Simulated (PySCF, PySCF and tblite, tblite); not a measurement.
# C3HF2NS: telling isomers apart by computed NMR

Can the signals of one isomer of C3HF2NS be assigned among several candidates?

Programs: PySCF 2.14.0 with density-fitted response routines of our own, and tblite 0.8.0. All values are computed, except where a source is named. Atoms count from 0 throughout.

## (1) The starting structure

8 atoms, charge 0, multiplicity 1; geometry from: MMFF94s geometry. This is the first candidate.

Bonds of the start (Å): C1–C2 1.38, C1–S6 1.70, C2–H7 1.08, C2–N3 1.37, C4–F5 1.34, C4–S6 1.71, F0–C1 1.33, N3–C4 1.31.

## (2) GFN2-xTB relaxation, isomer A, conformer 1

The job: settings as JSON, then the geometry in Å.

```
{"job": {"xc": "GFN2-xTB", "basis": "xTB", "kind": "relax"}, "charge": 0, "multiplicity": 1}
F     -2.259700     0.825300     0.059000
C     -1.000000     0.473900    -0.171800
C     -0.599000    -0.777800    -0.591600
N      0.755200    -0.926300    -0.768800
C      1.351800     0.193400    -0.438900
F      2.684600     0.327600    -0.517600
S      0.345900     1.488300     0.049700
H     -1.269600    -1.595100    -0.801000
```

Run with:

```bash
OMP_NUM_THREADS=1 python ens_run.py task.json out
```

One launch serves the whole session.

The program printed:

```text
step      E/eV     max force
  0    -613.27419    2.123
  1    -613.38289    0.557
  2    -613.39199    0.490
  3    -613.39571    0.230
  4    -613.39990    0.118
  5    -613.40061    0.089
  6    -613.40103    0.075
  7    -613.40144    0.077
  8    -613.40196    0.082
  9    -613.40217    0.039
 10    -613.40217    0.039
 11    -613.40221    0.024
 12    -613.40223    0.011
 13    -613.40224    0.008
 14    -613.40224    0.006
 15    -613.40224    0.005
 16    -613.40224    0.003
```

Relaxing gained 0.128 eV and moved the atoms by 0.03 Å on average (rms).

## (3) Shieldings, isomer A, conformer 1: WP04/pcSseg-1 in acetonitrile

The job: settings as JSON, then the geometry in Å.

```
{"job": {"xc": "WP04", "basis": "pcSseg-1", "solvent": "acetonitrile", "kind": "nmr", "pop": true}, "charge": 0, "multiplicity": 1}
F     -2.235209     0.849143     0.061516
C     -0.995468     0.445400    -0.171806
C     -0.601734    -0.780596    -0.598175
N      0.739546    -0.907560    -0.750972
C      1.345467     0.173100    -0.455100
F      2.647602     0.323247    -0.515086
S      0.350661     1.521469     0.060488
H     -1.241808    -1.614791    -0.811981
```

The program printed:

```text
coarse grid: 8736 points
cycle   1  E = -778.2139440202  dE =  1.426e+00  |g| = 1.026e+00  |ddm| = 2.989e+00
cycle   2  E = -777.8460974867  dE =  3.678e-01  |g| = 1.745e+00  |ddm| = 1.594e+00
cycle   3  E = -778.3694804029  dE = -5.234e-01  |g| = 1.998e-01  |ddm| = 1.163e+00
cycle   4  E = -778.3764757906  dE = -6.995e-03  |g| = 9.800e-02  |ddm| = 2.100e-01
cycle   5  E = -778.3782134715  dE = -1.738e-03  |g| = 2.692e-02  |ddm| = 7.650e-02
cycle   6  E = -778.3783564198  dE = -1.429e-04  |g| = 3.948e-03  |ddm| = 2.185e-02
cycle   7  E = -778.3783589559  dE = -2.536e-06  |g| = 1.876e-03  |ddm| = 4.210e-03
final grid: 84944 points
cycle   8  E = -778.4526784081  dE = -3.156e-05  |g| = 8.427e-03  |ddm| = 2.031e-02
cycle   9  E = -778.4526477864  dE =  3.062e-05  |g| = 1.490e-02  |ddm| = 1.709e-02
cycle  10  E = -778.4526924847  dE = -4.470e-05  |g| = 1.258e-03  |ddm| = 1.146e-02
cycle  11  E = -778.4526928020  dE = -3.174e-07  |g| = 3.545e-04  |ddm| = 1.000e-03
cycle  12  E = -778.4526928259  dE = -2.383e-08  |g| = 8.072e-05  |ddm| = 2.538e-04
cycle  13  E = -778.4526928267  dE = -8.915e-10  |g| = 3.581e-05  |ddm| = 8.044e-05
cycle  14  E = -778.4526928270  dE = -2.858e-10  |g| = 5.308e-06  |ddm| = 3.708e-05
converged SCF energy = -778.4526928270

GIAO shielding tensors (ppm)
atom      isotropic    diamagn.    paramagn.     s11        s22        s33       span
  0 F      314.926     474.684    -159.758    266.591    302.119    376.068    109.477
  1 C       -0.402     257.646    -258.049    -59.776     22.730     35.839     95.616
  2 C       52.473     254.849    -202.376    -15.742     62.032    111.129    126.871
  3 N      -42.122     332.558    -374.680   -287.589    -15.571    176.793    464.382
  4 C        1.635     258.267    -256.632    -80.696     31.865     53.737    134.433
  5 F      248.137     473.896    -225.758    136.668    291.995    315.749    179.080
  6 S      253.635    1058.461    -804.826     69.776    289.789    401.339    331.562
  7 H       24.942      29.774      -4.832     21.611     24.450     28.765      7.154
```

It took 14 s on 1 thread of Arm Neoverse V1, shared host.

This run: HOMO -8.49 eV, LUMO -3.16 eV; dipole 1.77 D.

The fields below are evaluated on a grid from the run's orbitals.

Frontier orbitals at WP04/pcSseg-1, with the share of their density that lies nearest to each atom:

```
orbital  energy (eV)                                  lies on
   HOMO        -8.49  C1, C2 about 26 % each; C4 19 %; F0 8 %
   LUMO        -3.16                C4 30 %; C1 21 %; S6 20 %
```

ELF in a plane through or near 8 of the atoms.

Ten even steps from '0' (0.00) to '9' (1.00):
```
0000000000000000000000000000
0000000000000000000000000000
0000000000234320000000000000
0000000002678762000000000000
0000000004899873001320000000
0000000004762253005762000000
0000001002626436228885100000
0000135311762288457567200000
0000368754796462727887200000
0000476473423025332464100000
0000377673356237861000000000
0000258732774865252000000000
0000124102754772799620000000
0000000005998646999960000000
0000000016998403999960000000
0000000004777200899610000000
0000000000222000122000000000
0000000000000000000000000000
0000000000000000000000000000
0000000000000000000000000000
```
The map spans 10.5 Å across and 8.3 Å up, centred on the molecule. Atoms in the plane (x, y in Å): F0 (2.2, 1.1), C1 (1.0, 0.6), C2 (0.7, -0.8), N3 (-0.7, -1.0), C4 (-1.4, 0.0), F5 (-2.7, 0.1), S6 (-0.5, 1.6), H7 (1.4, -1.6).

On the surface of density 0.002 e/bohr³ the electrostatic potential runs from -1.58 V near N3 to 1.53 V near S6.

## (4) Single-point energy, isomer A, conformer 1: PBE0/def2-SVP in acetonitrile

Changed since step 3:

```diff
@@ -1,2 +1,2 @@
-{"job": {"xc": "WP04", "basis": "pcSseg-1", "solvent": "acetonitrile", "kind": "nmr", "pop": true}, "charge": 0, "multiplicity": 1}
+{"job": {"xc": "PBE0", "basis": "def2-SVP", "solvent": "acetonitrile", "kind": "sp"}, "charge": 0, "multiplicity": 1}
 F     -2.235209     0.849143     0.061516
```

The program printed:

```text
coarse grid: 8736 points
cycle   1  E = -766.4195427624  dE =  1.459e+00  |g| = 6.838e-01  |ddm| = 3.499e+00
cycle   2  E = -766.2947538586  dE =  1.248e-01  |g| = 1.058e+00  |ddm| = 1.302e+00
cycle   3  E = -766.5094725261  dE = -2.147e-01  |g| = 7.202e-02  |ddm| = 8.440e-01
cycle   4  E = -766.5100307207  dE = -5.582e-04  |g| = 5.321e-02  |ddm| = 1.039e-01
cycle   5  E = -766.5106060994  dE = -5.754e-04  |g| = 5.601e-03  |ddm| = 4.633e-02
cycle   6  E = -766.5106122915  dE = -6.192e-06  |g| = 1.481e-03  |ddm| = 6.401e-03
final grid: 84944 points
cycle   7  E = -766.5927234188  dE = -1.535e-05  |g| = 7.401e-03  |ddm| = 2.106e-02
cycle   8  E = -766.5927103425  dE =  1.308e-05  |g| = 1.046e-02  |ddm| = 1.882e-02
cycle   9  E = -766.5927371706  dE = -2.683e-05  |g| = 1.057e-03  |ddm| = 1.120e-02
cycle  10  E = -766.5927374036  dE = -2.330e-07  |g| = 2.215e-04  |ddm| = 1.053e-03
cycle  11  E = -766.5927374137  dE = -1.014e-08  |g| = 6.635e-05  |ddm| = 2.298e-04
cycle  12  E = -766.5927374146  dE = -8.390e-10  |g| = 2.806e-05  |ddm| = 7.928e-05
converged SCF energy = -766.5927374146
```

Wall time 2.9 s (1 thread of Arm Neoverse V1, shared host).

This run: HOMO -7.17 eV, LUMO -0.69 eV; dipole 1.63 D.

## (5) Boltzmann average, isomer A: properties at WP04/pcSseg-1 in acetonitrile

The job: settings as JSON, then the geometry in Å.

```
{"job": {"study": "conf", "smiles": "Fc1cnc(F)s1", "search": {"seed": 2680, "n_embed": 60, "ff_keep": 14, "window": 2.5, "nmax": 6, "temps": [250, 298.15, 350], "t_ref": 298.15, "order": 0.002}, "level": {"nmr": {"xc": "WP04", "basis": "pcSseg-1", "solvent": "acetonitrile"}, "sp": {"xc": "PBE0", "basis": "def2-SVP", "solvent": "acetonitrile"}}, "kind": "conf"}, "charge": 0, "multiplicity": 1}
F     -2.235209     0.849143     0.061516
C     -0.995468     0.445400    -0.171806
C     -0.601734    -0.780596    -0.598175
N      0.739546    -0.907560    -0.750972
C      1.345467     0.173100    -0.455100
F      2.647602     0.323247    -0.515086
S      0.350661     1.521469     0.060488
H     -1.241808    -1.614791    -0.811981
```

The program printed:

```text
conformer  sym    E(xTB)   E(DFT)   G(298.15 K)  weight  dipole/D
    1     Cs      0.000    0.000    0.000   1.0000    1.631

mean shielding (ppm) by class
class atoms           250 K   298.15 K      350 K
  0 F  0            314.926    314.926    314.926
  1 C  1             -0.402     -0.402     -0.402
  2 C  2             52.473     52.473     52.473
  3 N  3            -42.122    -42.122    -42.122
  4 C  4              1.635      1.635      1.635
  5 F  5            248.137    248.137    248.137
  6 S  6            253.635    253.635    253.635
  7 H  7             24.942     24.942     24.942
```

The search (ETKDG and KDG, MMFF94s, GFN2-xTB) embedded 60 structures, kept 1 distinct ones after the force field and 1 after xTB; 1 was carried on (window 2.5 kcal/mol at the search's own energies). Energies: PBE0/def2-SVP in acetonitrile with D3(BJ).

The conformers at 298 K:

```
no.  group  mirror pair  ΔE xTB  ΔE DFT    ΔG  weight (%)  μ (D)     A, B, C (GHz)
  1     Cs           no    0.00    0.00  0.00       100.0   1.63  5.28, 1.81, 1.35
```

Energies in kcal/mol. ΔG holds xTB vibrations and rotation, symmetry numbers and mirror pairs.

Shifts against references run at the same level (¹³C TMS 175.9, ¹H TMS 31.98 ppm of shielding), by class of atoms, at 298 K:

```
atoms                                         environment    average
   C1                    aromatic carbon bearing fluorine      176.3
   C4                    aromatic carbon bearing fluorine      174.3
   C2                 aromatic CH next to a ring nitrogen      123.5
   H7  hydrogen on an aromatic CH next to a ring nitrogen       7.04
   F5                                       aryl fluorine  248.1 (σ)
   F0                                       aryl fluorine  314.9 (σ)
   N3                  pyridine-type nitrogen of an azole  -42.1 (σ)
   S6                                aromatic ring sulfur    254 (σ)
```

## (6) GFN2-xTB relaxation, isomer B, conformer 1

The job: settings as JSON, then the geometry in Å.

```
{"job": {"xc": "GFN2-xTB", "basis": "xTB", "kind": "relax"}, "charge": 0, "multiplicity": 1}
F     -2.269500    -0.693100    -0.239800
C     -1.120500    -0.016900    -0.315900
C      0.134400    -0.706300    -0.195200
C      1.142200     0.216600    -0.307900
F      2.445300    -0.099300    -0.231500
S      0.506100     1.767500    -0.512700
N     -1.087500     1.301400    -0.479200
H      0.258500    -1.760500    -0.055600
```

The program printed:

```text
step      E/eV     max force
  0    -613.26687    1.945
  1    -613.35416    0.588
  2    -613.37484    0.339
  3    -613.38294    0.260
  4    -613.38947    0.276
  5    -613.39301    0.175
  6    -613.39496    0.187
  7    -613.39663    0.123
  8    -613.39752    0.081
  9    -613.39783    0.056
 10    -613.39793    0.029
 11    -613.39793    0.029
 12    -613.39795    0.019
 13    -613.39797    0.010
 14    -613.39797    0.009
 15    -613.39798    0.009
 16    -613.39799    0.007
 17    -613.39799    0.005
 18    -613.39799    0.003
```

Gain 0.131 eV; displacement 0.04 Å root mean square.

## (7) Shieldings, isomer B, conformer 1: WP04/pcSseg-1 in acetonitrile

The job: settings as JSON, then the geometry in Å.

```
{"job": {"xc": "WP04", "basis": "pcSseg-1", "solvent": "acetonitrile", "kind": "nmr", "pop": false}, "charge": 0, "multiplicity": 1}
F     -2.269562    -0.638799    -0.248961
C     -1.094188    -0.031925    -0.307463
C      0.128413    -0.728888    -0.194356
C      1.129834     0.190007    -0.296797
F      2.432792    -0.034419    -0.243718
S      0.491103     1.782196    -0.516621
N     -1.046298     1.257234    -0.475563
H      0.236962    -1.785994    -0.054188
```

The program printed:

```text
coarse grid: 8736 points
cycle   1  E = -778.2187294673  dE =  1.422e+00  |g| = 1.024e+00  |ddm| = 3.045e+00
cycle   2  E = -777.9105076314  dE =  3.082e-01  |g| = 1.657e+00  |ddm| = 1.591e+00
cycle   3  E = -778.3663208454  dE = -4.558e-01  |g| = 2.447e-01  |ddm| = 1.123e+00
cycle   4  E = -778.3783080351  dE = -1.199e-02  |g| = 1.075e-01  |ddm| = 2.534e-01
cycle   5  E = -778.3807666077  dE = -2.459e-03  |g| = 2.492e-02  |ddm| = 9.686e-02
cycle   6  E = -778.3808733115  dE = -1.067e-04  |g| = 9.347e-03  |ddm| = 2.196e-02
cycle   7  E = -778.3808922147  dE = -1.890e-05  |g| = 1.715e-03  |ddm| = 8.547e-03
cycle   8  E = -778.3808927812  dE = -5.665e-07  |g| = 3.693e-04  |ddm| = 1.417e-03
final grid: 84944 points
cycle   9  E = -778.4546101974  dE = -3.614e-05  |g| = 6.736e-03  |ddm| = 2.398e-02
cycle  10  E = -778.4545935777  dE =  1.662e-05  |g| = 1.176e-02  |ddm| = 1.194e-02
cycle  11  E = -778.4546189037  dE = -2.533e-05  |g| = 6.404e-04  |ddm| = 7.819e-03
cycle  12  E = -778.4546189487  dE = -4.500e-08  |g| = 4.487e-04  |ddm| = 8.119e-04
cycle  13  E = -778.4546189958  dE = -4.712e-08  |g| = 1.130e-04  |ddm| = 4.164e-04
cycle  14  E = -778.4546189981  dE = -2.352e-09  |g| = 3.594e-05  |ddm| = 8.925e-05
cycle  15  E = -778.4546189984  dE = -2.335e-10  |g| = 8.916e-06  |ddm| = 3.059e-05
converged SCF energy = -778.4546189984

GIAO shielding tensors (ppm)
atom      isotropic    diamagn.    paramagn.     s11        s22        s33       span
  0 F      253.853     475.435    -221.582    118.302    320.637    322.621    204.319
  1 C        2.230     250.906    -248.676    -84.472     43.379     47.782    132.254
  2 C       72.310     257.413    -185.104      5.702     60.484    150.743    145.041
  3 C      -29.374     257.128    -286.502   -112.800    -16.302     40.979    153.779
  4 F      272.455     474.214    -201.759    165.480    252.803    399.082    233.601
  5 S      146.654    1058.677    -912.023     12.012    205.772    222.177    210.165
  6 N       -1.555     332.253    -333.808   -213.739     22.768    186.305    400.044
  7 H       25.257      30.583      -5.326     21.992     25.439     28.341      6.349
```

Wall time 8.5 s (1 thread of Arm Neoverse V1, shared host).

This run: HOMO -9.03 eV, LUMO -3.34 eV; dipole 2.54 D.

## (8) Single-point energy, isomer B, conformer 1: PBE0/def2-SVP in acetonitrile

Changed since step 7:

```diff
@@ -1,2 +1,2 @@
-{"job": {"xc": "WP04", "basis": "pcSseg-1", "solvent": "acetonitrile", "kind": "nmr", "pop": false}, "charge": 0, "multiplicity": 1}
+{"job": {"xc": "PBE0", "basis": "def2-SVP", "solvent": "acetonitrile", "kind": "sp"}, "charge": 0, "multiplicity": 1}
 F     -2.269562    -0.638799    -0.248961
```

The program printed:

```text
coarse grid: 8736 points
cycle   1  E = -766.4258305485  dE =  1.455e+00  |g| = 6.688e-01  |ddm| = 3.569e+00
cycle   2  E = -766.3294597386  dE =  9.637e-02  |g| = 9.771e-01  |ddm| = 1.328e+00
cycle   3  E = -766.5080562250  dE = -1.786e-01  |g| = 1.092e-01  |ddm| = 8.435e-01
cycle   4  E = -766.5103012196  dE = -2.245e-03  |g| = 5.658e-02  |ddm| = 1.476e-01
cycle   5  E = -766.5110193764  dE = -7.182e-04  |g| = 9.877e-03  |ddm| = 5.603e-02
cycle   6  E = -766.5110356612  dE = -1.628e-05  |g| = 4.263e-03  |ddm| = 1.223e-02
cycle   7  E = -766.5110397682  dE = -4.107e-06  |g| = 3.656e-04  |ddm| = 3.989e-03
final grid: 84944 points
cycle   8  E = -766.5927301132  dE = -1.393e-05  |g| = 7.837e-03  |ddm| = 2.290e-02
cycle   9  E = -766.5927160172  dE =  1.410e-05  |g| = 1.121e-02  |ddm| = 1.874e-02
cycle  10  E = -766.5927448599  dE = -2.884e-05  |g| = 7.101e-04  |ddm| = 1.106e-02
cycle  11  E = -766.5927449561  dE = -9.618e-08  |g| = 1.847e-04  |ddm| = 8.976e-04
cycle  12  E = -766.5927449620  dE = -5.953e-09  |g| = 9.127e-05  |ddm| = 2.437e-04
cycle  13  E = -766.5927449638  dE = -1.813e-09  |g| = 2.368e-05  |ddm| = 9.273e-05
cycle  14  E = -766.5927449640  dE = -1.155e-10  |g| = 3.793e-06  |ddm| = 2.218e-05
converged SCF energy = -766.5927449640
```

Run time: 3.2 s. Hardware: 1 thread of Arm Neoverse V1, shared host.

In short: HOMO -7.71 eV, LUMO -0.89 eV; dipole 2.59 D.

## (9) Averages, isomer B: properties at WP04/pcSseg-1 in acetonitrile

The job: settings as JSON, then the geometry in Å.

```
{"job": {"study": "conf", "smiles": "Fc1cc(F)sn1", "search": {"seed": 2680, "n_embed": 60, "ff_keep": 14, "window": 2.5, "nmax": 6, "temps": [250, 298.15, 350], "t_ref": 298.15, "order": 0.002}, "level": {"nmr": {"xc": "WP04", "basis": "pcSseg-1", "solvent": "acetonitrile"}, "sp": {"xc": "PBE0", "basis": "def2-SVP", "solvent": "acetonitrile"}}, "kind": "conf"}, "charge": 0, "multiplicity": 1}
F     -2.269562    -0.638799    -0.248961
C     -1.094188    -0.031925    -0.307463
C      0.128413    -0.728888    -0.194356
C      1.129834     0.190007    -0.296797
F      2.432792    -0.034419    -0.243718
S      0.491103     1.782196    -0.516621
N     -1.046298     1.257234    -0.475563
H      0.236962    -1.785994    -0.054188
```

The program printed:

```text
conformer  sym    E(xTB)   E(DFT)   G(298.15 K)  weight  dipole/D
    1     Cs      0.000    0.000    0.000   1.0000    2.591

mean shielding (ppm) by class
class atoms           250 K   298.15 K      350 K
  0 F  0            253.853    253.853    253.853
  1 C  1               2.23       2.23       2.23
  2 C  2              72.31      72.31      72.31
  3 C  3            -29.374    -29.374    -29.374
  4 F  4            272.455    272.455    272.455
  5 S  5            146.654    146.654    146.654
  6 N  6             -1.555     -1.555     -1.555
  7 H  7             25.257     25.257     25.257
```

The search (ETKDG and KDG, MMFF94s, GFN2-xTB) embedded 60 structures, kept 1 distinct ones after the force field and 1 after xTB; 1 was carried on (window 2.5 kcal/mol at the search's own energies). Energies: PBE0/def2-SVP in acetonitrile with D3(BJ).

Conformer by conformer (298 K):

```
no.  group  mirror pair  ΔE xTB  ΔE DFT    ΔG  weight (%)  μ (D)     A, B, C (GHz)
  1     Cs           no    0.00    0.00  0.00       100.0   2.59  4.50, 1.87, 1.32
```

Energies in kcal/mol. ΔG holds xTB vibrations and rotation, symmetry numbers and mirror pairs.

Shifts against references run at the same level (¹³C TMS 175.9, ¹H TMS 31.98 ppm of shielding), by class of atoms, at 298 K:

```
atoms                         environment    average
   C3    aromatic carbon bearing fluorine      205.3
   C1    aromatic carbon bearing fluorine      173.7
   C2                         aromatic CH      103.6
   H7          hydrogen on an aromatic CH       6.72
   F0                       aryl fluorine  253.9 (σ)
   F4                       aryl fluorine  272.5 (σ)
   S5                aromatic ring sulfur    147 (σ)
   N6  pyridine-type nitrogen of an azole   -1.6 (σ)
```

## (10) GFN2-xTB relaxation, isomer C, conformer 1

The job: settings as JSON, then the geometry in Å.

```
{"job": {"xc": "GFN2-xTB", "basis": "xTB", "kind": "relax"}, "charge": 0, "multiplicity": 1}
N      2.316700    -1.272800     0.357800
C      1.468200    -0.478600     0.165900
C      0.446300     0.483500    -0.047100
S      0.877300     2.089100    -0.285500
C     -0.967000    -0.020800    -0.056700
F     -1.155700    -0.963600    -1.031300
F     -1.295100    -0.615300     1.110000
H     -1.681600     0.787800    -0.237700
```

The program printed:

```text
step      E/eV     max force
  0    -611.48585    3.515
  1    -611.33875    9.834
  2    -611.60462    0.892
  3    -611.61249    0.308
  4    -611.61670    0.278
  5    -611.61855    0.271
  6    -611.61985    0.098
  7    -611.62035    0.089
  8    -611.62070    0.075
  9    -611.62083    0.032
 10    -611.62083    0.032
 11    -611.62085    0.082
 12    -611.62093    0.032
 13    -611.62099    0.030
 14    -611.62103    0.036
 15    -611.62108    0.027
 16    -611.62112    0.023
 17    -611.62114    0.013
 18    -611.62115    0.010
 19    -611.62116    0.006
 20    -611.62116    0.005
 21    -611.62116    0.004
 22    -611.62116    0.004
```

Relaxing gained 0.135 eV and moved the atoms by 0.03 Å on average (rms).

GFN2-xTB relaxation, isomer C, conformer 2:

The job: settings as JSON, then the geometry in Å.

```
{"job": {"xc": "GFN2-xTB", "basis": "xTB", "kind": "relax"}, "charge": 0, "multiplicity": 1}
N      2.533600     0.037300    -0.921100
C      1.485700     0.325500    -0.482900
C      0.196300     0.608100     0.060200
S     -0.113100     2.167300     0.593800
C     -0.769000    -0.537400     0.125000
F     -0.775100    -1.123300     1.344200
F     -2.056300    -0.169100    -0.133900
H     -0.493200    -1.298900    -0.609900
```

The program printed:

```text
step      E/eV     max force
  0    -611.43404    2.928
  1    -611.38070    7.451
  2    -611.53368    0.937
  3    -611.54365    0.360
  4    -611.54775    0.229
  5    -611.55296    0.327
  6    -611.55476    0.221
  7    -611.55597    0.106
  8    -611.55686    0.174
  9    -611.55774    0.158
 10    -611.55853    0.081
 11    -611.55927    0.085
 12    -611.55981    0.079
 13    -611.56014    0.071
 14    -611.56034    0.041
 15    -611.56052    0.037
 16    -611.56052    0.037
 17    -611.56058    0.082
 18    -611.56073    0.030
 19    -611.56079    0.027
 20    -611.56107    0.050
 21    -611.56126    0.045
 22    -611.56145    0.042
 23    -611.56158    0.039
 24    -611.56175    0.049
 25    -611.56196    0.058
 26    -611.56220    0.045
 27    -611.56240    0.040
 28    -611.56260    0.041
 29    -611.56281    0.063
 30    -611.56302    0.061
 31    -611.56322    0.040
 32    -611.56339    0.047
 33    -611.56362    0.059
 34    -611.56397    0.090
 35    -611.56443    0.100
 36    -611.56490    0.088
 37    -611.56541    0.100
 38    -611.56606    0.090
 39    -611.56687    0.154
 40    -611.56786    0.202
 41    -611.56913    0.180
 42    -611.57068    0.154
 43    -611.57193    0.260
 44    -611.56676    0.645
 45    -611.57598    0.191
 46    -611.57815    0.146
 47    -611.57145    0.659
 48    -611.58293    0.148
 49    -611.58549    0.088
 50    -611.56953    0.747
 51    -611.58775    0.067
 52    -611.58899    0.053
 53    -611.58909    0.252
 54    -611.59053    0.048
 55    -611.59082    0.055
 56    -611.59118    0.070
 57    -611.59138    0.061
 58    -611.59185    0.047
 59    -611.59220    0.062
 60    -611.59284    0.080
 61    -611.59335    0.080
 62    -611.59367    0.065
 63    -611.59385    0.057
 64    -611.59398    0.073
 65    -611.59404    0.027
 66    -611.59409    0.020
 67    -611.59413    0.025
 68    -611.59415    0.015
 69    -611.59416    0.006
 70    -611.59416    0.003
```

Relaxing gained 0.160 eV and moved the atoms by 0.53 Å on average (rms).

(Continued in part 2 of 4.)
